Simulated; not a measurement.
## CH₇AlGeSi, SMILES [GeH3][Al]1[CH2][SiH2]1: an atomisation energy, step by step

With the program through its Python package.

The cells in order, each with its output:

In [1]:
```python
from collections import Counter

import dft as az
```

In [2]:
```python
def energy_of(molecule, charge=0, unpaired=0):
    calc = molecule.calculation().basis(gaussian='cc-pVDZ').functional('r2scan0').accuracy('medium')
    if charge:
        calc = calc.charge(charge)
    if unpaired:
        calc = calc.spin('collinear', total=unpaired)
    report = calc.run(threads=1, pin='off').report
    if report['published_state_doubts']:
        print('  doubts:', report['published_state_doubts'])
    return report['free_energy_ev']
```

In [3]:
```python
GEOMETRY = '''
Ge   -1.19460    2.07680   -0.72850
Al   -0.10610    0.10210    0.02340
C     0.31560   -1.30020    1.29970
Si    1.44700   -1.75710   -0.18110
H    -2.10200    1.77920   -2.00250
H    -2.15610    2.67400    0.39050
H    -0.16530    3.20070   -1.10860
H     0.98950   -0.95010    2.17600
H    -0.46640   -2.00000    1.57630
H     2.73520   -1.21900   -0.26530
H     0.76850   -2.66350   -1.15940
'''
```

In [4]:
```python
geometry = az.Crystal.molecule()
for line in GEOMETRY.strip().splitlines():
    symbol, *xyz = line.split()
    geometry = geometry.atom(symbol, [float(v) for v in xyz])
```

In [5]:
```python
# unpaired electrons of the ground-state atoms
unpaired = {'Ge': 2, 'Al': 1, 'C': 2, 'Si': 2, 'H': 1}
counts = Counter(site.symbol for site in geometry.cartesian_sites)
atom_energy = {s: energy_of(az.Crystal.molecule().atom(s, (0, 0, 0)), 0, unpaired[s]) for s in counts}
whole = energy_of(geometry, 0, 0)
for s, e in atom_energy.items():
    print(f'{s:2s} x{counts[s]}  {e:14.5f} eV')
print(f'CH7AlGeSi: {whole:.5f} eV')
split = sum(counts[s] * e for s, e in atom_energy.items()) - whole
print(f'atomisation energy (no zero-point term): {23.060548 * split:.1f} kcal/mol, {split / sum(counts.values()):.3f} eV an atom')
```
```text
Ge x1    -56514.20609 eV
Al x1     -6594.02386 eV
C  x1     -1029.34840 eV
Si x1     -7873.29488 eV
H  x7       -13.58463 eV
CH7AlGeSi: -72137.42922 eV
atomisation energy (no zero-point term): 725.6 kcal/mol, 2.860 eV an atom
```

725.6 kcal/mol from the electronic energies, without the zero-point term.

What to keep in mind:
- The settings weren't tested for convergence.
- The geometry is a force-field or estimated start, not a minimum of this method, and the basis set is short of its limit. All parts are taken at fixed geometry, without zero-point energy.
- For Al to Cl the sets with a tight d function, cc-pV(X+d)Z, are usual.
- Finished in 15 s on 1 thread of Arm Neoverse V1, on a shared host, peak memory 0.34 GiB.

(Lines on the test bed's own set-up are left out of the output.)
